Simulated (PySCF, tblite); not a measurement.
# C₆H₁₁GeNO: geometry, infrared bands and NMR shifts

Aim: predict the infrared bands and NMR shifts of C₆H₁₁GeNO (`C#[C][Ge@@H]([NH2])[O]CCC=C`).

The runs use tblite 0.8.0 and PySCF 2.14.0, with density-fitted response routines of our own; the level of theory stands in each step. All values are computed, except where a source is named. Atoms are numbered from 0 throughout.

### 1 The starting structure

20 atoms, charge 0, multiplicity 1; geometry from: force field or distance geometry start.

Bonds of the start (Å): C0–C1 1.22, C1–Ge2 1.89, Ge2–N3 1.87, Ge2–O4 1.78, O4–C5 1.38, C5–C6 1.51, C6–C7 1.48, C7–C8 1.35, C0–H9 1.07, Ge2–H10 1.56, N3–H11 1.06, N3–H12 1.03, C5–H13 1.11, C5–H14 1.12, C6–H15 1.12, C6–H16 1.11, C7–H17 1.07, C8–H18 1.10, C8–H19 1.07.

### 2 Geometry optimisation with GFN2-xTB

What the job is given:

```
{"job": {"kind": "relax", "xc": "GFN2-xTB", "basis": "xTB"}, "charge": 0, "multiplicity": 1}
C      3.144600     2.018800    -0.302600
C      2.581600     1.007200    -0.677300
Ge     1.728100    -0.577200    -1.263200
N      2.536600    -2.077200    -0.502300
O      0.003200    -0.540200    -0.816800
C     -0.157400    -0.100800     0.477400
C     -1.601500    -0.048700     0.903800
C     -2.410300     0.865300     0.069500
C     -3.442400     0.286600    -0.587200
H      3.634000     2.917400     0.018900
H      1.837400    -0.677100    -2.819500
H      1.808400    -2.666600    -0.007800
H      3.262500    -1.722200     0.138500
H      0.379000    -0.795100     1.159400
H      0.237100     0.940900     0.569500
H     -2.081900    -1.065400     0.907900
H     -1.603700     0.282300     1.967000
H     -2.211600     1.914100    -0.030000
H     -3.543900    -0.790200    -0.396900
H     -4.104900     0.838800    -1.220900
```

The run is started by

```console
$ OMP_NUM_THREADS=1 python probes_run.py task.json out
```

The driver reads the jobs from task.json and runs them one after another.

Output:

```text
step      E/eV     max force
  0    -741.45076    2.755
  1    -741.59940    3.495
  2    -741.68266    3.110
  3    -741.73679    1.793
  4    -741.78238    0.541
  5    -741.81160    0.585
  6    -741.83797    0.729
  7    -741.85901    0.448
  8    -741.87640    0.258
  9    -741.89452    0.365
 10    -741.91130    0.386
 11    -741.92339    0.266
 12    -741.93215    0.213
 13    -741.94023    0.263
 14    -741.94947    0.365
 15    -741.95882    0.314
 16    -741.96478    0.183
 17    -741.96805    0.153
 18    -741.97137    0.168
 19    -741.97552    0.234
 20    -741.97994    0.208
 21    -741.98402    0.156
 22    -741.98784    0.127
 23    -741.99171    0.164
 24    -741.99567    0.184
 25    -741.99907    0.119
 26    -742.00172    0.114
 27    -742.00425    0.107
 28    -742.00711    0.165
 29    -742.00996    0.152
 30    -742.01234    0.111
 31    -742.01430    0.115
 32    -742.01632    0.138
 33    -742.01835    0.119
 34    -742.01987    0.069
 35    -742.02091    0.062
 36    -742.02183    0.086
 37    -742.02275    0.093
 38    -742.02367    0.075
 39    -742.02449    0.074
 40    -742.02522    0.072
 41    -742.02595    0.081
 42    -742.02675    0.075
 43    -742.02763    0.075
 44    -742.02864    0.080
 45    -742.02977    0.091
 46    -742.03096    0.083
 47    -742.03222    0.075
 48    -742.03367    0.091
 49    -742.03537    0.103
 50    -742.03700    0.108
 51    -742.03808    0.077
 52    -742.03866    0.055
 53    -742.03911    0.054
 54    -742.03966    0.073
 55    -742.04035    0.085
 56    -742.04108    0.076
 57    -742.04163    0.100
 58    -742.04200    0.068
 59    -742.04230    0.050
 60    -742.04263    0.039
 61    -742.04284    0.037
 62    -742.04309    0.038
 63    -742.04329    0.033
 64    -742.04350    0.031
 65    -742.04371    0.038
 66    -742.04399    0.043
 67    -742.04436    0.047
 68    -742.04484    0.054
 69    -742.04537    0.067
 70    -742.04585    0.076
 71    -742.04628    0.068
 72    -742.04669    0.053
 73    -742.04710    0.065
 74    -742.04741    0.057
 75    -742.04762    0.035
 76    -742.04775    0.028
 77    -742.04788    0.030
 78    -742.04804    0.044
 79    -742.04822    0.045
 80    -742.04839    0.031
 81    -742.04856    0.030
 82    -742.04873    0.029
 83    -742.04895    0.042
 84    -742.04919    0.042
 85    -742.04945    0.038
 86    -742.04969    0.035
 87    -742.04995    0.041
 88    -742.05018    0.039
 89    -742.05038    0.037
 90    -742.05055    0.033
 91    -742.05067    0.025
 92    -742.05076    0.026
 93    -742.05085    0.026
 94    -742.05094    0.028
 95    -742.05103    0.025
 96    -742.05110    0.027
 97    -742.05114    0.022
 98    -742.05118    0.013
 99    -742.05121    0.014
100    -742.05125    0.018
101    -742.05128    0.020
102    -742.05132    0.019
103    -742.05140    0.025
104    -742.05152    0.033
105    -742.05166    0.030
106    -742.05180    0.022
107    -742.05191    0.030
108    -742.05204    0.034
109    -742.05222    0.031
110    -742.05240    0.027
111    -742.05248    0.023
112    -742.05254    0.021
113    -742.05259    0.022
114    -742.05270    0.019
115    -742.05278    0.021
116    -742.05283    0.016
117    -742.05287    0.019
118    -742.05293    0.024
119    -742.05300    0.018
120    -742.05305    0.016
121    -742.05309    0.013
122    -742.05314    0.016
123    -742.05317    0.019
124    -742.05321    0.010
125    -742.05323    0.010
126    -742.05325    0.013
127    -742.05328    0.014
128    -742.05332    0.013
129    -742.05336    0.015
130    -742.05340    0.013
131    -742.05342    0.010
```

The steps of the relaxation: (not every step is listed)

| step | energy from step 0 (eV) | largest force (eV/Å) |
| --- | --- | --- |
| 0 | 0.0000 | 2.7550 |
| 1 | -0.1486 | 3.4950 |
| 2 | -0.2319 | 3.1101 |
| 3 | -0.2860 | 1.7934 |
| 4 | -0.3316 | 0.5410 |
| 5 | -0.3608 | 0.5847 |
| 6 | -0.3872 | 0.7289 |
| 7 | -0.4083 | 0.4479 |
| 8 | -0.4256 | 0.2579 |
| 19 | -0.5248 | 0.2340 |
| 30 | -0.5616 | 0.1110 |
| 41 | -0.5752 | 0.0807 |
| 52 | -0.5879 | 0.0548 |
| 63 | -0.5925 | 0.0329 |
| 74 | -0.5967 | 0.0566 |
| 85 | -0.5987 | 0.0384 |
| 96 | -0.6003 | 0.0268 |
| 107 | -0.6012 | 0.0304 |
| 118 | -0.6022 | 0.0240 |
| 126 | -0.6025 | 0.0131 |
| 127 | -0.6025 | 0.0139 |
| 128 | -0.6026 | 0.0129 |
| 129 | -0.6026 | 0.0148 |
| 130 | -0.6026 | 0.0126 |
| 131 | -0.6027 | 0.0098 |

Distances of close pairs at the start and the end, largest changes first:

| bond | before (Å) | after (Å) | change (Å) |
| --- | --- | --- | --- |
| Ge2–H10 | 1.563 | 1.490 | -0.073 |
| Ge2–N3 | 1.866 | 1.810 | -0.056 |
| N3–H11 | 1.059 | 1.009 | -0.050 |
| C7–C8 | 1.353 | 1.319 | -0.034 |
| C6–H15 | 1.124 | 1.091 | -0.033 |
| O4–C5 | 1.376 | 1.406 | +0.030 |
| C5–C6 | 1.507 | 1.531 | +0.024 |
| Ge2–O4 | 1.782 | 1.759 | -0.023 |

The final coordinates are the input of the step that follows.

### 3 Harmonic vibrations with GFN2-xTB

What the job is given:

```
{"job": {"kind": "ir", "xc": "GFN2-xTB", "basis": "xTB"}, "charge": 0, "multiplicity": 1}
C      3.373024     2.051271    -0.663631
C      2.763670     1.038137    -0.882599
Ge     1.712239    -0.532738    -1.169799
N      2.660504    -1.936868    -0.533747
O      0.110318    -0.378874    -0.459625
C     -0.241804    -0.019772     0.853109
C     -1.754215    -0.183119     1.021527
C     -2.498747     0.736290     0.106872
C     -3.374919     0.342482    -0.796801
H      3.924792     2.931900    -0.489705
H      1.322555    -0.770216    -2.588263
H      2.160518    -2.800349    -0.380941
H      3.315153    -1.788001     0.219198
H      0.277988    -0.654717     1.584620
H      0.042381     1.022276     1.049365
H     -2.027202    -1.217882     0.809285
H     -2.006120     0.042356     2.062106
H     -2.261128     1.786764     0.217595
H     -3.621513    -0.698175    -0.930086
H     -3.882643     1.039912    -1.441212
```

Output:

```text
mode    cm-1     km/mol
  1      -9.9      0.24
  2      36.9      0.46
  3      44.6      0.08
  4      71.9      0.05
  5     100.9      2.69
  6     109.3      0.64
  7     137.7     21.80
  8     160.4      7.86
  9     212.7     19.90
 10     236.4      0.24
 11     281.0     29.45
 12     300.3     26.04
 13     345.5     10.07
 14     428.4    129.40
 15     437.8    153.00
 16     493.7     41.35
 17     555.4     73.16
 18     612.8     97.13
 19     634.4      4.46
 20     643.7     54.79
 21     669.4     28.38
 22     680.2     48.25
 23     682.1    142.86
 24     757.6    133.27
 25     881.2      0.75
 26     890.8      1.24
 27     915.7     44.03
 28     970.3      3.26
 29    1018.3     36.12
 30    1040.5     27.23
 31    1083.4     89.19
 32    1145.4     27.13
 33    1201.2     11.11
 34    1233.1      2.93
 35    1284.6      3.27
 36    1322.5      1.07
 37    1346.5     16.47
 38    1415.5      2.31
 39    1455.2      1.38
 40    1477.4     25.37
 41    1488.2      2.14
 42    1723.1     11.85
 43    2053.8    284.42
 44    2186.6     24.07
 45    2851.0     78.23
 46    2888.4     52.65
 47    2944.5     52.93
 48    2994.0     26.30
 49    3052.1     44.02
 50    3098.8     23.35
 51    3124.7     54.43
 52    3338.3      0.01
 53    3435.1      2.02
 54    3467.0      0.74
```

The strongest bands and the atoms that carry them (share of the mass-weighted mode):

| cm⁻¹ | km/mol | atoms |
| --- | --- | --- |
| 428 | 129.4 | H11 19 %, N3 19 %, H12 16 % |
| 438 | 153.0 | H11 14 %, N3 13 %, H12 12 %, C8 10 % |
| 613 | 97.1 | H10 67 %, H12 10 % |
| 682 | 142.9 | H9 45 %, H10 41 % |
| 758 | 133.3 | H11 35 %, H12 34 %, H10 14 %, N3 14 % |
| 1083 | 89.2 | C5 45 %, C6 21 %, O4 18 % |
| 2054 | 284.4 | H10 98 % |
| 2851 | 78.2 | H13 77 %, H14 15 % |

### 4 Nuclear shieldings: PBE0/pcSseg-1

Settings changed since step 3:

```diff
@@ -1,2 +1,2 @@
-{"job": {"kind": "ir", "xc": "GFN2-xTB", "basis": "xTB"}, "charge": 0, "multiplicity": 1}
+{"job": {"kind": "nmr", "xc": "PBE0", "basis": "pcSseg-1"}, "charge": 0, "multiplicity": 1}
 C      3.373024     2.051271    -0.663631
```

Method: GIAO PBE0/pcSseg-1 NMR shielding, non-relativistic, gas phase.

Output:

```text
coarse grid: 75992 points
cycle   1  E = -2441.0203246631  dE =  4.100e-01  |g| = 1.223e+00  |ddm| = 4.282e+00
cycle   2  E = -2440.7939427068  dE =  2.264e-01  |g| = 1.639e+00  |ddm| = 1.992e+00
cycle   3  E = -2441.1996119449  dE = -4.057e-01  |g| = 2.885e-01  |ddm| = 1.413e+00
cycle   4  E = -2441.2138466973  dE = -1.423e-02  |g| = 8.485e-02  |ddm| = 2.599e-01
cycle   5  E = -2441.2149331828  dE = -1.086e-03  |g| = 2.431e-02  |ddm| = 7.240e-02
cycle   6  E = -2441.2150527203  dE = -1.195e-04  |g| = 7.731e-03  |ddm| = 2.181e-02
cycle   7  E = -2441.2150634662  dE = -1.075e-05  |g| = 3.782e-03  |ddm| = 7.462e-03
cycle   8  E = -2441.2150669356  dE = -3.469e-06  |g| = 7.903e-04  |ddm| = 2.887e-03
final grid: 161584 points
cycle   9  E = -2441.2150523906  dE =  2.299e-07  |g| = 1.421e-03  |ddm| = 3.064e-03
cycle  10  E = -2441.2150507247  dE =  1.666e-06  |g| = 2.948e-03  |ddm| = 2.744e-03
cycle  11  E = -2441.2150528459  dE = -2.121e-06  |g| = 2.945e-04  |ddm| = 1.919e-03
cycle  12  E = -2441.2150528637  dE = -1.784e-08  |g| = 2.886e-05  |ddm| = 2.212e-04
cycle  13  E = -2441.2150528639  dE = -1.755e-10  |g| = 1.147e-05  |ddm| = 3.164e-05
converged SCF energy = -2441.2150528639

GIAO shielding tensors (ppm)
atom      isotropic    diamagn.    paramagn.     s11        s22        s33       span
  0 C       86.323     259.828    -173.505     -1.275      2.496    257.749    259.024
  1 C      100.600     269.705    -169.105      1.565      8.013    292.223    290.658
  2 Ge    1361.826    2755.299   -1393.473   1237.262   1388.711   1459.504    222.242
  3 N      245.022     322.144     -77.123    209.777    251.538    273.751     63.974
  4 O      268.570     406.785    -138.215    210.367    281.223    314.121    103.754
  5 C      121.474     246.541    -125.067     96.968    111.309    156.145     59.177
  6 C      142.844     249.063    -106.219    132.342    142.815    153.376     21.034
  7 C       39.911     256.002    -216.091    -80.141     46.914    152.959    233.100
  8 C       63.446     252.673    -189.227    -51.529     84.306    157.560    209.089
  9 H       29.926      33.368      -3.441     24.454     24.630     40.696     16.242
 10 H       26.808      28.548      -1.740     19.333     21.951     39.140     19.807
 11 H       31.302      32.646      -1.344     23.345     26.872     43.688     20.343
 12 H       30.654      31.327      -0.673     23.315     26.554     42.094     18.779
 13 H       27.663      33.274      -5.611     22.174     28.622     32.194     10.021
 14 H       27.742      34.059      -6.316     22.344     28.319     32.564     10.219
 15 H       29.378      32.916      -3.538     26.242     29.044     32.848      6.606
 16 H       29.406      30.311      -0.905     25.383     27.649     35.187      9.803
 17 H       25.608      31.999      -6.391     22.990     25.377     28.457      5.466
 18 H       26.234      31.249      -5.015     22.413     25.889     30.400      7.987
 19 H       26.347      28.771      -2.424     22.936     25.585     30.520      7.584
```

Wall time 99 s (1 thread of Arm Neoverse N1, shared host); peak memory 0.99 GiB.

The references, computed at this level on geometries of the same kind, shield at (ppm): ¹H TMS 31.72, ¹³C TMS 186.9, ¹⁵N NH3 267.7, ¹⁷O H2O 336.1, ⁷³Ge GeMe4 1331. Their shielding less the atom's gives the shift. The references are single molecules in the gas phase, so shifts against H2O, NH3, PH3, H3PO4 or CFCl3 are not on the usual liquid scales and can be off by tens of ppm. Atoms listed in one row are averaged.

| atoms | environment | σ (ppm) | δ (ppm) |
| --- | --- | --- | --- |
| C7 | alkene CH | 39.9 | 147.0 |
| C8 | terminal =CH2 carbon | 63.4 | 123.5 |
| C0 | terminal alkyne carbon | 86.3 | 100.6 |
| C1 | alkyne carbon | 100.6 | 86.3 |
| C5 | sp3 CH2 bonded to O | 121.5 | 65.5 |
| C6 | allylic sp3 CH2 | 142.8 | 44.1 |
| H17 | hydrogen on an alkene CH | 25.61 | 6.11 |
| H18 | hydrogen on a terminal =CH2 carbon | 26.23 | 5.48 |
| H19 | hydrogen on a terminal =CH2 carbon | 26.35 | 5.37 |
| H10 | hydrogen on a germanium bonded to C, N, O | 26.81 | 4.91 |
| H13 | hydrogen on an sp3 CH2 bonded to O | 27.66 | 4.05 |
| H14 | hydrogen on an sp3 CH2 bonded to O | 27.74 | 3.97 |
| H15 | hydrogen on an allylic sp3 CH2 | 29.38 | 2.34 |
| H16 | hydrogen on an allylic sp3 CH2 | 29.41 | 2.31 |
| H9 | hydrogen on a terminal alkyne carbon | 29.93 | 1.79 |
| H11, H12 | hydrogen on a nitrogen bonded to Ge | 30.98 | 0.74 |
| Ge2 | germanium bonded to C, N, O, H | 1362 | -31 |
| N3 | nitrogen bonded to Ge, 2 H | 245.0 | 22.7 |
| O4 | oxygen bonded to C, Ge | 268.6 | 67.5 |

Charges from the same density, by scheme (e):

| atoms | Mulliken | IAO | Hirshfeld | ESP fit |
| --- | --- | --- | --- | --- |
| C0 | -0.28 | -0.19 | -0.09 | -0.23 |
| C1 | -0.20 | -0.32 | -0.16 | -0.32 |
| Ge2 | 1.18 | 1.12 | 0.50 | 0.99 |
| N3 | -0.68 | -0.82 | -0.32 | -1.07 |
| O4 | -0.73 | -0.62 | -0.24 | -0.51 |
| C5 | 0.08 | -0.04 | 0.00 | 0.19 |
| C6 | -0.18 | -0.26 | -0.07 | -0.18 |
| C7 | -0.23 | -0.12 | -0.04 | -0.04 |
| C8 | -0.14 | -0.32 | -0.11 | -0.56 |

Mayer bond orders: C0–C1 2.69, C1–Ge2 0.77, Ge2–N3 0.98, Ge2–O4 0.83, O4–C5 0.90, C5–C6 1.04, C6–C7 1.03, C7–C8 2.00.

### 5 Outcome

| quantity | value |
| --- | --- |
| strongest single infrared mode (GFN2-xTB) | 2054 cm⁻¹, 284 km/mol |
| zero-point energy (GFN2-xTB) | 94.3 kcal/mol |
| ¹³C shifts against TMS (PBE0/pcSseg-1) | 147.0, 123.5, 100.6, 86.3, 65.5, 44.1 ppm |
| ¹H shifts against TMS (PBE0/pcSseg-1, means over atoms taken as alike) | 6.11, 5.48, 5.37, 4.91, 4.05, 3.97, 2.34, 2.31, 1.79, 0.74 ppm |
| ⁷³Ge shifts against GeMe4 (PBE0/pcSseg-1) | -31 ppm |
| ¹⁵N shifts against NH3 (PBE0/pcSseg-1) | 22.7 ppm |
| ¹⁷O shifts against H2O (PBE0/pcSseg-1) | 67.5 ppm |

**Reading.** Relaxing lowered the energy by 0.603 eV in 131 steps; the close pair that moved most is Ge2–H10, from 1.563 to 1.490 Å. The lowest mode is slightly imaginary (10i cm⁻¹), a soft motion within the noise of the Hessian, so the minimum is not strictly shown. The strongest single mode, at 2054 cm⁻¹, moves mainly H10. Unscaled tight-binding wavenumbers are off by several per cent, some by more. Its intensities can rank the bands wrongly. C7 (alkene CH) lies farthest downfield among carbon, at 147.0 ppm; as expected for a trigonal carbon in a double bond. H17 (hydrogen on an alkene CH) lies farthest downfield among hydrogen, at 6.11 ppm; a vinylic proton, deshielded by the sp2 carbon and the C=C anisotropy. At PBE0/pcSseg-1: The widest tensor belongs to C1: span 291 ppm, with a paramagnetic part of -169 ppm. Spin-orbit coupling is left out, which matters for shieldings and couplings at and beside the heavy atoms.
